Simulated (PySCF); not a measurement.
# AsBH₆N₂: NMR shieldings, spin-spin couplings, relativistic core levels

What do calculations give for the NMR shieldings, spin-spin couplings, relativistic core levels of AsBH₆N₂ (`NB(N)[AsH2]`)?

Programs: PySCF 2.14.0, with routines of our own; each step states its level. All values are computed. Atoms count from 0.

## Step 1: The system as given

10 atoms, charge 0, multiplicity 1; geometry from: GFN2-xTB.

## Step 2: Optimising the geometry at PBE0-D3(BJ)/def2-SVP

Job settings and geometry (Å):

```
{"job": {"xc": "PBE0", "basis": "def2-SVP", "d3": "d3bj", "grid": 1, "maxiter": 30, "shake": 0.01, "kind": "geom"}, "charge": 0, "multiplicity": 1}
N     -0.568720     1.118090     0.106320
B     -0.131980    -0.168870    -0.094950
N     -1.069270    -1.172440    -0.429500
As     1.889940    -0.632410     0.092240
H     -1.558170     1.408500     0.016790
H      0.015200     1.914080     0.331500
H     -2.028110    -1.013830    -0.523570
H     -0.771940    -2.122440    -0.581300
H      1.949760    -0.040980     1.501350
H      2.323720     0.689380    -0.439940
```

The run is started by

```console
> OMP_NUM_THREADS=1 python heavy_run.py task.json out
```

One launch serves the whole session: the jobs run in the order shown.

The log of the run:

```text
step   0  E = -2373.11404599  max force = 0.044821
step   1  E = -2373.11695881  max force = 0.012513
step   2  E = -2373.11765254  max force = 0.008060
step   3  E = -2373.11839062  max force = 0.003267
step   4  E = -2373.11856325  max force = 0.001626
step   5  E = -2373.11862040  max force = 0.001206
step   6  E = -2373.11865678  max force = 0.000807
step   7  E = -2373.11869443  max force = 0.000453
step   8  E = -2373.11870294  max force = 0.000175
optimisation converged
```

It took 31 s on 1 thread of Arm Neoverse V2, shared host; peak memory 0.42 GiB.

Step by step:

| step | energy from step 0 (eV) | largest force component (eV/Å) |
| --- | --- | --- |
| 0 | 0.0000 | 2.3048 |
| 1 | -0.0793 | 0.6434 |
| 2 | -0.0981 | 0.4145 |
| 3 | -0.1182 | 0.1680 |
| 4 | -0.1229 | 0.0836 |
| 5 | -0.1245 | 0.0620 |
| 6 | -0.1255 | 0.0415 |
| 7 | -0.1265 | 0.0233 |
| 8 | -0.1267 | 0.0090 |

Distances of close pairs at the start and the end, largest changes first:

| bond | before (Å) | after (Å) | change (Å) |
| --- | --- | --- | --- |
| As3–H9 | 1.489 | 1.526 | +0.037 |
| N2–H6 | 0.976 | 1.012 | +0.036 |
| N0–B1 | 1.374 | 1.409 | +0.035 |
| N0–H4 | 1.035 | 1.012 | -0.023 |
| B1–As3 | 2.083 | 2.075 | -0.007 |
| N0–H5 | 1.013 | 1.008 | -0.004 |
| As3–H8 | 1.529 | 1.526 | -0.003 |
| B1–N2 | 1.413 | 1.410 | -0.003 |

The end geometry stands in the next job.

| at the end point | value |
| --- | --- |
| point group (found at 0.08 Å tolerance) | C1 |
| rotational constants (GHz, main isotopes) | 8.400, 2.576, 2.009 |
| dipole moment (D) | 2.93 |

## Step 3: NMR shieldings: PBE0/pcJ-1 As:dyall-v2z, spin–orbit

Job settings and geometry (Å):

```
{"job": {"kind": "hnmr", "xc": "PBE0", "basis": {"default": "pcJ-1", "As": "dyall-v2z"}, "rel": "so"}, "charge": 0, "multiplicity": 1}
N     -0.580231     1.188910     0.230564
B     -0.177083    -0.124366    -0.083388
N     -1.091035    -1.178593    -0.289215
As     1.830769    -0.612635    -0.276539
H     -1.547122     1.475923     0.316845
H      0.081248     1.931642     0.397203
H     -2.094829    -1.081260    -0.204159
H     -0.795448    -2.106389    -0.553921
H      2.159601    -0.292672     1.179208
H      2.264171     0.776621    -0.735974
```

Method: PBE0/pcJ-1 As:dyall-v2z GIAO NMR shielding, X2C with spin-orbit coupling, screened-nuclear two-electron part, Gaussian nuclei, gas phase.

The log of the run:

```text
spin-free SCF
coarse grid: 37584 points
cycle   1  E = -2398.4467537511  dE =  1.929e-01  |g| = 5.149e-01  |ddm| = 2.420e+00
cycle   2  E = -2398.4290850795  dE =  1.767e-02  |g| = 5.816e-01  |ddm| = 7.374e-01
cycle   3  E = -2398.4985980846  dE = -6.951e-02  |g| = 5.709e-02  |ddm| = 4.048e-01
cycle   4  E = -2398.4992577630  dE = -6.597e-04  |g| = 2.022e-02  |ddm| = 7.039e-02
cycle   5  E = -2398.4993611150  dE = -1.034e-04  |g| = 8.011e-03  |ddm| = 2.539e-02
cycle   6  E = -2398.4993696550  dE = -8.540e-06  |g| = 6.013e-04  |ddm| = 5.109e-03
final grid: 78504 points
cycle   7  E = -2398.4994519053  dE = -8.827e-08  |g| = 8.208e-04  |ddm| = 1.487e-03
cycle   8  E = -2398.4994518206  dE =  8.469e-08  |g| = 8.873e-04  |ddm| = 1.009e-03
cycle   9  E = -2398.4994519785  dE = -1.579e-07  |g| = 2.003e-04  |ddm| = 6.557e-04
cycle  10  E = -2398.4994519860  dE = -7.485e-09  |g| = 5.673e-05  |ddm| = 1.250e-04
converged SCF energy = -2398.4994519860
two-component SCF
cycle   1  E = -2398.4538869526  dE = -2.398e+03  |FDS-SDF| = 1.715e+01
cycle   2  E = -2398.5520822797  dE = -9.820e-02  |FDS-SDF| = 7.911e-02
cycle   3  E = -2398.5521543985  dE = -7.212e-05  |FDS-SDF| = 2.848e-03
cycle   4  E = -2398.5521562486  dE = -1.850e-06  |FDS-SDF| = 1.544e-03
cycle   5  E = -2398.5521564352  dE = -1.866e-07  |FDS-SDF| = 5.401e-04
cycle   6  E = -2398.5521564978  dE = -6.256e-08  |FDS-SDF| = 6.147e-05
cycle   7  E = -2398.5521565007  dE = -2.889e-09  |FDS-SDF| = 3.480e-05
converged, E = -2398.5521565007

Field gradients (au) and densities at the nuclei (bohr^-3)
atom        Vxx        Vyy        Vzz        centre      nuclear mean
  0 N      0.2390     0.5933    -0.8322        204.103        204.097
  1 B     -0.0985    -0.1677     0.2662         70.804         70.803
  2 N      0.2233     0.5858    -0.8091        204.106        204.100
  3 As     0.5953     1.8295    -2.4248      32762.991      32725.804
  4 H     -0.1640    -0.2357     0.3997          0.471          0.471
  5 H     -0.1669    -0.2384     0.4053          0.472          0.472
  6 H     -0.1645    -0.2350     0.3995          0.471          0.471
  7 H     -0.1653    -0.2375     0.4028          0.471          0.471
  8 H     -0.0699    -0.0807     0.1505          0.403          0.403
  9 H     -0.0715    -0.0791     0.1506          0.405          0.405
without picture change
  3 As                          -2.4950                     51329.479

Core orbital energies (eV)
atom   shell        mean    spread
  3 As 1s       -11763.936   0.000
  3 As 2s        -1505.366   0.000
  3 As 3s         -197.419   0.000
  3 As 4s          -17.484   0.000
  3 As 2p1/2     -1343.133   0.000
  3 As 2p3/2     -1306.696   0.026
  3 As 3p1/2      -142.512   0.000
  3 As 3p3/2      -137.411   0.092
  3 As 3d3/2       -43.505   0.111
  3 As 3d5/2       -42.776   0.147

Shielding tensors (ppm)
atom      isotropic    diamagn.    paramagn.     s11        s22        s33       span
  0 N       188.21      317.87     -129.66     131.59     190.77     242.28     110.69
  1 B        72.99      192.99     -120.00      47.85      60.46     110.66      62.81
  2 N       188.79      317.31     -128.52     126.17     199.84     240.36     114.19
  3 As     2117.89     2763.29     -645.41    2011.54    2159.26    2182.86     171.31
  4 H        28.71       30.90       -2.19      22.47      24.83      38.82      16.34
  5 H        28.87       31.50       -2.63      21.82      28.25      36.53      14.71
  6 H        29.02       30.49       -1.48      23.09      25.21      38.75      15.66
  7 H        28.76       30.49       -1.72      22.05      27.70      36.55      14.50
  8 H        30.54       28.82        1.73      24.51      26.90      40.22      15.72
  9 H        30.91       29.24        1.67      24.88      27.31      40.53      15.65
```

It took 84 s on 1 thread of Arm Neoverse V2, shared host; peak memory 1.2 GiB.

In short:

| quantity | value |
| --- | --- |
| energy from spin-orbit coupling | -0.0527 Eh |

## Step 4: Spin-spin couplings: PBE0/pcJ-1 As:dyall-v2z, spin–orbit

Settings changed since step 3:

```diff
@@ -1,2 +1,2 @@
-{"job": {"kind": "hnmr", "xc": "PBE0", "basis": {"default": "pcJ-1", "As": "dyall-v2z"}, "rel": "so"}, "charge": 0, "multiplicity": 1}
+{"job": {"kind": "hj", "xc": "PBE0", "basis": {"default": "pcJ-1", "As": "dyall-v2z"}, "rel": "so", "atoms": [3]}, "charge": 0, "multiplicity": 1}
 N     -0.580231     1.188910     0.230564
```

With the program's defaults for keys left out, this is: PBE0/pcJ-1 As:dyall-v2z indirect spin-spin coupling, X2C with spin-orbit coupling, screened-nuclear two-electron part, Gaussian nuclei, gas phase.

The log of the run:

```text
spin-free SCF
coarse grid: 37584 points
cycle   1  E = -2398.4467537511  dE =  1.929e-01  |g| = 5.149e-01  |ddm| = 2.420e+00
cycle   2  E = -2398.4290850795  dE =  1.767e-02  |g| = 5.816e-01  |ddm| = 7.374e-01
cycle   3  E = -2398.4985980846  dE = -6.951e-02  |g| = 5.709e-02  |ddm| = 4.048e-01
cycle   4  E = -2398.4992577630  dE = -6.597e-04  |g| = 2.022e-02  |ddm| = 7.039e-02
cycle   5  E = -2398.4993611150  dE = -1.034e-04  |g| = 8.011e-03  |ddm| = 2.539e-02
cycle   6  E = -2398.4993696550  dE = -8.540e-06  |g| = 6.013e-04  |ddm| = 5.109e-03
final grid: 78504 points
cycle   7  E = -2398.4994519053  dE = -8.827e-08  |g| = 8.208e-04  |ddm| = 1.487e-03
cycle   8  E = -2398.4994518206  dE =  8.469e-08  |g| = 8.873e-04  |ddm| = 1.009e-03
cycle   9  E = -2398.4994519785  dE = -1.579e-07  |g| = 2.003e-04  |ddm| = 6.557e-04
cycle  10  E = -2398.4994519860  dE = -7.485e-09  |g| = 5.673e-05  |ddm| = 1.250e-04
converged SCF energy = -2398.4994519860
two-component SCF
cycle   1  E = -2398.4538869526  dE = -2.398e+03  |FDS-SDF| = 1.715e+01
cycle   2  E = -2398.5520822797  dE = -9.820e-02  |FDS-SDF| = 7.911e-02
cycle   3  E = -2398.5521543985  dE = -7.212e-05  |FDS-SDF| = 2.848e-03
cycle   4  E = -2398.5521562486  dE = -1.850e-06  |FDS-SDF| = 1.544e-03
cycle   5  E = -2398.5521564352  dE = -1.866e-07  |FDS-SDF| = 5.401e-04
cycle   6  E = -2398.5521564978  dE = -6.256e-08  |FDS-SDF| = 6.147e-05
cycle   7  E = -2398.5521565007  dE = -2.889e-09  |FDS-SDF| = 3.480e-05
converged, E = -2398.5521565007

Indirect spin-spin couplings
  i        j     bonds      J/Hz   K/1e19 T2/J   anisotropy/Hz
  3  75As   0  15N    2        8.66      -41.37       -12.9
  3  75As   1  11B    1       -8.10      -12.23       139.1
  3  75As   2  15N    2      -24.50      117.07        -6.5
  3  75As   4   1H    3       -3.81       -1.85        18.3
  3  75As   5   1H    3       -1.18       -0.57         3.5
  3  75As   6   1H    3       25.76       12.48        13.1
  3  75As   7   1H    3        3.77        1.83         6.6
  3  75As   8   1H    1       25.51       12.36       213.1
  3  75As   9   1H    1       27.91       13.52       213.7
```

It took 67 s on 1 thread of Arm Neoverse V2, shared host; peak memory 0.93 GiB.

Key values:

| quantity | value |
| --- | --- |
| energy from spin-orbit coupling | -0.0527 Eh |

## Step 5: Relativistic core levels: PBE0/pcJ-1 As:dyall-v2z, spin–orbit

Settings changed since step 4:

```diff
@@ -1,2 +1,2 @@
-{"job": {"kind": "hj", "xc": "PBE0", "basis": {"default": "pcJ-1", "As": "dyall-v2z"}, "rel": "so", "atoms": [3]}, "charge": 0, "multiplicity": 1}
+{"job": {"kind": "hxps", "xc": "PBE0", "basis": {"default": "pcJ-1", "As": "dyall-v2z"}, "rel": "so", "holes": [[3, "3d"]]}, "charge": 0, "multiplicity": 1}
 N     -0.580231     1.188910     0.230564
```

Method: PBE0/pcJ-1 As:dyall-v2z core ionisation, delta-SCF with one localised hole, X2C with spin-orbit coupling, screened-nuclear two-electron part, Gaussian nuclei, gas phase.

The log of the run:

```text
spin-free SCF
coarse grid: 37584 points
cycle   1  E = -2398.4467537511  dE =  1.929e-01  |g| = 5.149e-01  |ddm| = 2.420e+00
cycle   2  E = -2398.4290850795  dE =  1.767e-02  |g| = 5.816e-01  |ddm| = 7.374e-01
cycle   3  E = -2398.4985980846  dE = -6.951e-02  |g| = 5.709e-02  |ddm| = 4.048e-01
cycle   4  E = -2398.4992577630  dE = -6.597e-04  |g| = 2.022e-02  |ddm| = 7.039e-02
cycle   5  E = -2398.4993611150  dE = -1.034e-04  |g| = 8.011e-03  |ddm| = 2.539e-02
cycle   6  E = -2398.4993696550  dE = -8.540e-06  |g| = 6.013e-04  |ddm| = 5.109e-03
final grid: 78504 points
cycle   7  E = -2398.4994519053  dE = -8.827e-08  |g| = 8.208e-04  |ddm| = 1.487e-03
cycle   8  E = -2398.4994518206  dE =  8.469e-08  |g| = 8.873e-04  |ddm| = 1.009e-03
cycle   9  E = -2398.4994519785  dE = -1.579e-07  |g| = 2.003e-04  |ddm| = 6.557e-04
cycle  10  E = -2398.4994519860  dE = -7.485e-09  |g| = 5.673e-05  |ddm| = 1.250e-04
converged SCF energy = -2398.4994519860
two-component SCF
cycle   1  E = -2398.4538869526  dE = -2.398e+03  |FDS-SDF| = 1.715e+01
cycle   2  E = -2398.5520822797  dE = -9.820e-02  |FDS-SDF| = 7.911e-02
cycle   3  E = -2398.5521543985  dE = -7.212e-05  |FDS-SDF| = 2.848e-03
cycle   4  E = -2398.5521562486  dE = -1.850e-06  |FDS-SDF| = 1.544e-03
cycle   5  E = -2398.5521564352  dE = -1.866e-07  |FDS-SDF| = 5.401e-04
cycle   6  E = -2398.5521564978  dE = -6.256e-08  |FDS-SDF| = 6.147e-05
cycle   7  E = -2398.5521565007  dE = -2.889e-09  |FDS-SDF| = 3.480e-05
converged, E = -2398.5521565007

Field gradients (au) and densities at the nuclei (bohr^-3)
atom        Vxx        Vyy        Vzz        centre      nuclear mean
  0 N      0.2390     0.5933    -0.8322        204.103        204.097
  1 B     -0.0985    -0.1677     0.2662         70.804         70.803
  2 N      0.2233     0.5858    -0.8091        204.106        204.100
  3 As     0.5953     1.8295    -2.4248      32762.991      32725.804
  4 H     -0.1640    -0.2357     0.3997          0.471          0.471
  5 H     -0.1669    -0.2384     0.4053          0.472          0.472
  6 H     -0.1645    -0.2350     0.3995          0.471          0.471
  7 H     -0.1653    -0.2375     0.4028          0.471          0.471
  8 H     -0.0699    -0.0807     0.1505          0.403          0.403
  9 H     -0.0715    -0.0791     0.1506          0.405          0.405
without picture change
  3 As                          -2.4950                     51329.479

Core orbital energies (eV)
atom   shell        mean    spread
  3 As 1s       -11763.936   0.000
  3 As 2s        -1505.366   0.000
  3 As 3s         -197.419   0.000
  3 As 4s          -17.484   0.000
  3 As 2p1/2     -1343.133   0.000
  3 As 2p3/2     -1306.696   0.026
  3 As 3p1/2      -142.512   0.000
  3 As 3p3/2      -137.411   0.092
  3 As 3d3/2       -43.505   0.111
  3 As 3d5/2       -42.776   0.147

hole in 3d5/2 of atom 3
cycle   1  E = -2396.4814042369  dE = -2.396e+03  |FDS-SDF| = 1.943e+00
cycle   2  E = -2396.5279945871  dE = -4.659e-02  |FDS-SDF| = 2.208e+00
cycle   3  E = -2396.8004968302  dE = -2.725e-01  |FDS-SDF| = 1.379e-01
cycle   4  E = -2396.8027532450  dE = -2.256e-03  |FDS-SDF| = 3.706e-02
cycle   5  E = -2396.8029880064  dE = -2.348e-04  |FDS-SDF| = 1.232e-02
cycle   6  E = -2396.8030188326  dE = -3.083e-05  |FDS-SDF| = 1.627e-03
cycle   7  E = -2396.8030196299  dE = -7.972e-07  |FDS-SDF| = 6.152e-04
cycle   8  E = -2396.8030197722  dE = -1.423e-07  |FDS-SDF| = 3.572e-04
cycle   9  E = -2396.8030198379  dE = -6.571e-08  |FDS-SDF| = 1.385e-04
converged, E = -2396.8030198379

Core binding energies (eV)
atom   line    delta-SCF   -orbital   splitting
  3 As 3d5/2      47.634      42.78     0.729
```

Wall time 52 s (1 thread of Arm Neoverse V2, shared host); peak memory 1.1 GiB.

In short:

| quantity | value |
| --- | --- |
| energy from spin-orbit coupling | -0.0527 Eh |

(Part 1 of 2 ends here.)
